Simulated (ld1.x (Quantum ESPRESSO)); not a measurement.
# Ru: generating and testing a PAW potential

Aim: build the potential from the settings below, then test how well it stands in for the atom: other configurations, scattering, ghost states and the plane-wave cutoff that it needs.

Method: ld1.x (Quantum ESPRESSO) 7.5, PBE, scalar-relativistic.

## Step 1: Starting point

The settings as typed:

```
element                 : ruthenium (Ru, Z = 44)
type                    : PAW
frozen core             : [Ar] 3d10
valence charge          : 16
reference configuration : 4s2 4p6 4d6 5s0 5p0 (charge +2)
partial waves           : 4s (bound): rcut 1.90, rcutus 2.00 bohr; 5s (bound, empty): rcut 1.90, rcutus 2.00 bohr; 4p (bound): rcut 1.75, rcutus 2.35 bohr; 5p (bound, empty): rcut 1.75, rcutus 2.35 bohr; 4d (bound): rcut 1.35, rcutus 1.85 bohr; 4d channel at 2.1 Ry: rcut 1.35, rcutus 1.85 bohr; 4f channel at -0.05 Ry: rcut 2.40, rcutus 2.55 bohr; 4f channel at 2.2 Ry: rcut 2.40, rcutus 2.55 bohr
local potential         : all-electron potential smoothed inside 1.95 bohr (lloc = -1)
core correction         : Bessel-smoothed model core inside 1.00 bohr
augmentation charge     : PSQ, inside the norm-conserving radii
```

The outer shells as boxes (Hund's rule for the drawing; the calculation is spin-unpolarised):

```
[Ar] core
3d [↑↓][↑↓][↑↓][↑↓][↑↓]
4s [↑↓]
4p [↑↓][↑↓][↑↓]
4d [↑↓][↑ ][↑ ][↑ ][↑ ]
5s [  ]
5p [  ][  ][  ]
```

The nodes and maxima of the atom's own shells, from an earlier all-electron run, set the scale for the radii.

All-electron outer shells of the reference configuration (PBE, scalar-relativistic, ld1.x):

```
shell  level (eV)  outermost node (bohr)  outermost maximum (bohr)
   3d     -293.46                      –                      0.30
   4s      -96.51                   0.48                      0.92
   4p      -66.41                   0.49                      0.98
   4d      -24.14                   0.48                      1.20
   5s      -19.07                   1.22                      2.44
   5p      -13.46                   1.37                      2.90
   4f       -4.08                      –                      5.56
```

## Step 2: Generation

File Ru.in:

```
 &input
   title='Ru', zed=44., rel=1, dft='PBE', iswitch=3,
   config='[Kr] 4d6 4f-2 5s0 5p0',
   nld=4, rlderiv=2.75, eminld=-9.0, emaxld=5.0, deld=0.04
 /
 &inputp
   pseudotype=3, lpaw=.true., tm=.true., lloc=-1, rcloc=1.95,
   nlcc=.true., new_core_ps=.true., rcore=1.00,
   which_augfun='PSQ', rmatch_augfun_nc=.true.,
   file_pseudopw='Ru.UPF', file_wfcaegen='ae.wfc', file_wfcncgen='nc.wfc', file_beta='beta', file_chi='chi', file_wfcusgen='us.wfc'
 /
8
4S  1  0   2.00   0.00  1.90  2.00  0.0
5S  2  0   0.00   0.00  1.90  2.00  0.0
4P  2  1   6.00   0.00  1.75  2.35  0.0
5P  3  1   0.00   0.00  1.75  2.35  0.0
4D  3  2   6.00   0.00  1.35  1.85  0.0
4D  3  2   0.00   2.10  1.35  1.85  0.0
4F  4  3  -2.00  -0.05  2.40  2.55  0.0
4F  4  3  -2.00   2.20  2.40  2.55  0.0
 &test
   configts(1)='4s2 4p6 4d6 5s0 5p0'
 /
```

Launch:

```
$ ld1.x < Ru.in > Ru.out
```

What the program wrote to Ru.out (without the banner and most projector matrices):

```text
     Program LD1 v.7.5
     --------------------------- All-electron run ----------------------------

     Ru
     scalar relativistic calculation

     atomic number is 44.00
     dft =PBE   lsd =0 sic =0 latt =0  beta=0.20 tr2=1.0E-14
     Exchange-correlation= PBE
                           (   1   4   3   4   0   0   0)
     mesh =1233 r(mesh) = 101.06970 a.u. xmin = -7.00 dx = 0.01250
     1 Ry =  13.60569312 eV, c = 137.03599908

     n l     nl                  e(Ry)          e(Ha)          e(eV)
     1 0     1S 1( 2.00)     -1613.8815      -806.9407    -21957.9758
     2 0     2S 1( 2.00)      -233.3241      -116.6621     -3174.5364
     2 1     2P 1( 6.00)      -209.1201      -104.5600     -2845.2237
     3 0     3S 1( 2.00)       -42.3197       -21.1599      -575.7894
     3 1     3P 1( 6.00)       -34.3656       -17.1828      -467.5675
     4 0     4S 1( 2.00)        -7.0931        -3.5465       -96.5060
     4 1     4P 1( 6.00)        -4.8813        -2.4407       -66.4135
     3 2     3D 1(10.00)       -21.5692       -10.7846      -293.4640
     4 2     4D 1( 6.00)        -1.7740        -0.8870       -24.1366
     5 0     5S 1( 0.00)        -1.4013        -0.7006       -19.0654
     5 1     5P 1( 0.00)        -0.9892        -0.4946       -13.4592

     final scf error:  9.8E-15 reached in  20 iterations

     Etot =   -9059.637961 Ry,   -4529.818980 Ha, -123262.653900 eV

     Ekin =    9368.716346 Ry,    4684.358173 Ha,  127467.879557 eV
     Encl =  -21793.264226 Ry,  -10896.632113 Ha, -296512.465211 eV
     Eh   =    3630.544607 Ry,    1815.272304 Ha,   49396.075793 eV
     Exc  =    -265.634687 Ry,    -132.817344 Ha,   -3614.144040 eV

     normalization and overlap integrals

     s(1S/1S) =  1.000000  <r> =   0.0334  <r2> =    0.0015  r(max) =   0.0216
     s(2S/2S) =  1.000000  <r> =   0.1457  <r2> =    0.0250  r(max) =   0.1229
     s(2P/2P) =  1.000000  <r> =   0.1270  <r2> =    0.0197  r(max) =   0.0981
     s(3S/3S) =  1.000000  <r> =   0.4027  <r2> =    0.1856  r(max) =   0.3600
     s(3P/3P) =  1.000000  <r> =   0.4030  <r2> =    0.1888  r(max) =   0.3555
     s(4S/4S) =  1.000000  <r> =   1.0160  <r2> =    1.1692  r(max) =   0.9193
     s(4P/4P) =  1.000000  <r> =   1.1204  <r2> =    1.4370  r(max) =   0.9785
     s(3D/3D) =  1.000000  <r> =   0.3841  <r2> =    0.1767  r(max) =   0.3022
     s(4D/4D) =  1.000000  <r> =   1.5254  <r2> =    2.7819  r(max) =   1.1952
     s(5S/5S) =  1.000000  <r> =   2.7499  <r2> =    8.5004  r(max) =   2.4371
     s(5P/5P) =  1.000000  <r> =   3.3091  <r2> =   12.3249  r(max) =   2.9032

     ------------------------ End of All-electron run ------------------------

     --------------------- Generating PAW atomic setup --------------------

      Generating local potential from pseudized AE potential:
      Matching radius rcloc =   1.9500

      Local pseudo, rcloc= 1.946 Estimated cut-off energy=     6.22 Ry

      Computing core charge for nlcc:

       r > 1.00 : true rho core
      Core charge pseudized with two Bessel functions
      Integrated core pseudo-charge :   3.44
      Wfc-us  4S rcutus= 1.995  Estimated cut-off energy=    14.52 Ry
      Wfc-us  5S rcutus= 1.995  Estimated cut-off energy=    29.83 Ry
      Wfc-us  4P rcutus= 2.377  Estimated cut-off energy=    15.90 Ry
      Wfc-us  5P rcutus= 2.377  Estimated cut-off energy=    12.47 Ry
      Wfc-us  4D rcutus= 1.851  Estimated cut-off energy=    33.93 Ry
      Wfc-us  4D rcutus= 1.851  Estimated cut-off energy=    61.83 Ry
      Wfc-us  4F rcutus= 2.562  Estimated cut-off energy=    22.41 Ry
      Wfc-us  4F rcutus= 2.562  Estimated cut-off energy=    36.41 Ry

     Required augmentation: PSQ   radius:    2.550000

     Q pseudized with Bessel functions
     Expected ecutrho=     252.3952 due to l1=  2   l2=  3

     Estimated PAW energy = -429.126047 Ryd

     The PAW screened D coefficients
    -0.60697     3.48219     0.00000     0.00000     0.00000     0.00000
     0.00000     0.00000
     3.48219     2.79777     0.00000     0.00000     0.00000     0.00000
     0.00000     0.00000
     0.00000     0.00000    -3.70673    -0.77411     0.00000     0.00000
     0.00000     0.00000
     0.00000     0.00000    -0.77411     0.20363     0.00000     0.00000
     0.00000     0.00000
     0.00000     0.00000     0.00000     0.00000    -1.20438    -0.79155
     0.00000     0.00000
     0.00000     0.00000     0.00000     0.00000    -0.79155    -3.23068
     0.00000     0.00000
     0.00000     0.00000     0.00000     0.00000     0.00000     0.00000
    -0.04332    -0.04534
     0.00000     0.00000     0.00000     0.00000     0.00000     0.00000
    -0.04534    -0.02554

     The PAW descreened D coefficients (US)
     0.57311    -0.77035     0.00000     0.00000     0.00000     0.00000
     0.00000     0.00000
    -0.77035    -1.99494     0.00000     0.00000     0.00000     0.00000
     0.00000     0.00000
     0.00000     0.00000     2.50455     1.48587     0.00000     0.00000
     0.00000     0.00000
     0.00000     0.00000     1.48587     0.72078     0.00000     0.00000
     0.00000     0.00000
     0.00000     0.00000     0.00000     0.00000     0.13361    -1.08833
     0.00000     0.00000
     0.00000     0.00000     0.00000     0.00000    -1.08833    -5.72880
     0.00000     0.00000
     0.00000     0.00000     0.00000     0.00000     0.00000     0.00000
     0.37256     0.55406
     0.00000     0.00000     0.00000     0.00000     0.00000     0.00000
     0.55406     0.90211

     ------------------- End of pseudopotential generation -------------------

     [... the all-electron block is printed once more ...]


     Computing logarithmic derivative in   2.74445

       Warning: n=3, l=1 expected 1 nodes, found 0
       Setting wfc to zero for this iteration
       (This warning will only be printed once per wavefunction)

       Zero norm: self consistency problem; state:  5 (l=  1, j=0.0)
     Computing logarithmic derivative in   2.74445
     Computing the partial wave expansion
     R is outside the sphere for l=    0 j= 0.00
     R is outside the sphere for l=    0 j= 0.00
     R is outside the sphere for l=    1 j= 0.00
     R is outside the sphere for l=    1 j= 0.00
     R is outside the sphere for l=    2 j= 0.00
     R is outside the sphere for l=    2 j= 0.00
     R is outside the sphere for l=    3 j= 0.00
     R is outside the sphere for l=    3 j= 0.00

     ---------------------- Testing the pseudopotential ----------------------

     Ru
     scalar relativistic calculation

     atomic number is 44.00   valence charge is 16.00
     dft = SLA  PW   PBX  PBC   lsd =0 sic =0 latt =0  beta=0.20 tr2=1.0E-14
     mesh =1233 r(mesh) = 101.06970 xmin = -7.00 dx = 0.01250

     n l     nl             e AE (Ry)        e PS (Ry)    De AE-PS (Ry)
     1 0     4S   1( 2.00)       -7.09306       -7.09306        0.00000
     2 1     4P   1( 6.00)       -4.88131       -4.88131        0.00000
     3 2     4D   1( 6.00)       -1.77401       -1.77401        0.00001
     2 0     5S   1( 0.00)       -1.40128       -1.40128        0.00000
     3 1     5P   1( 0.00)       -0.98924       -0.98924        0.00000

     eps = 4.8E-17  iter =  4

     Etot =   -9059.637961 Ry,   -4529.818980 Ha, -123262.653900 eV
     Etotps =  -429.126060 Ry,    -214.563030 Ha,   -5838.557482 eV

     Ekin =     258.819732 Ry,     129.409866 Ha,    3521.421843 eV
     Encl =    -561.969233 Ry,    -280.984616 Ha,   -7645.980924 eV
     Ehrt =     139.658121 Ry,      69.829061 Ha,    1900.145538 eV
     Ecxc =    -265.634680 Ry,    -132.817340 Ha,   -3614.143938 eV
     (Ecc =      -6.875442 Ry,      -3.437721 Ha,     -93.545158 eV)

     ---------------------- End of pseudopotential test ----------------------
```

Wall time 2.5 s (1 thread of Neoverse-V1, shared host). This counts the later configuration tests of the new file too.

All-electron and pseudo partial waves u(r) = r·R(r), from the program's wave files:

| r (bohr) | 4s AE | 4s PS | 4d AE | 4d PS |
| --- | --- | --- | --- | --- |
| 0.128 | 0.3124 | 0.2426 | -0.2525 | 0.0034 |
| 0.255 | -0.5498 | 0.4680 | -0.4180 | 0.0257 |
| 0.382 | -0.4673 | 0.6642 | -0.2422 | 0.0805 |
| 0.510 | 0.1532 | 0.8211 | 0.0684 | 0.1734 |
| 0.638 | 0.7193 | 0.9296 | 0.3655 | 0.2984 |
| 0.765 | 1.0460 | 0.9862 | 0.5925 | 0.4398 |
| 0.893 | 1.1562 | 0.9930 | 0.7442 | 0.5801 |
| 1.020 | 1.1185 | 0.9551 | 0.8276 | 0.6977 |
| 1.148 | 1.0007 | 0.8808 | 0.8598 | 0.7796 |
| 1.275 | 0.8528 | 0.7818 | 0.8557 | 0.8182 |
| 1.402 | 0.7028 | 0.6691 | 0.8279 | 0.8167 |
| 1.530 | 0.5647 | 0.5528 | 0.7851 | 0.7846 |
| 1.658 | 0.4457 | 0.4432 | 0.7339 | 0.7348 |
| 1.785 | 0.3478 | 0.3477 | 0.6793 | 0.6794 |
| 1.912 | 0.2686 | 0.2687 | 0.6237 | 0.6237 |
| 2.040 | 0.2053 | 0.2053 | 0.5686 | 0.5686 |
| 2.168 | 0.1559 | 0.1559 | 0.5157 | 0.5157 |
| 2.295 | 0.1180 | 0.1180 | 0.4660 | 0.4660 |
| 2.422 | 0.0889 | 0.0889 | 0.4197 | 0.4197 |
| 2.550 | 0.0666 | 0.0666 | 0.3765 | 0.3765 |
| 2.678 | 0.0497 | 0.0497 | 0.3368 | 0.3368 |
| 2.805 | 0.0370 | 0.0370 | 0.3009 | 0.3009 |
| 2.932 | 0.0275 | 0.0275 | 0.2682 | 0.2682 |
| 3.060 | 0.0204 | 0.0204 | 0.2384 | 0.2384 |
| 3.188 | 0.0151 | 0.0151 | 0.2116 | 0.2116 |
| 3.315 | 0.0111 | 0.0111 | 0.1876 | 0.1876 |

[end of part 1 of 2]
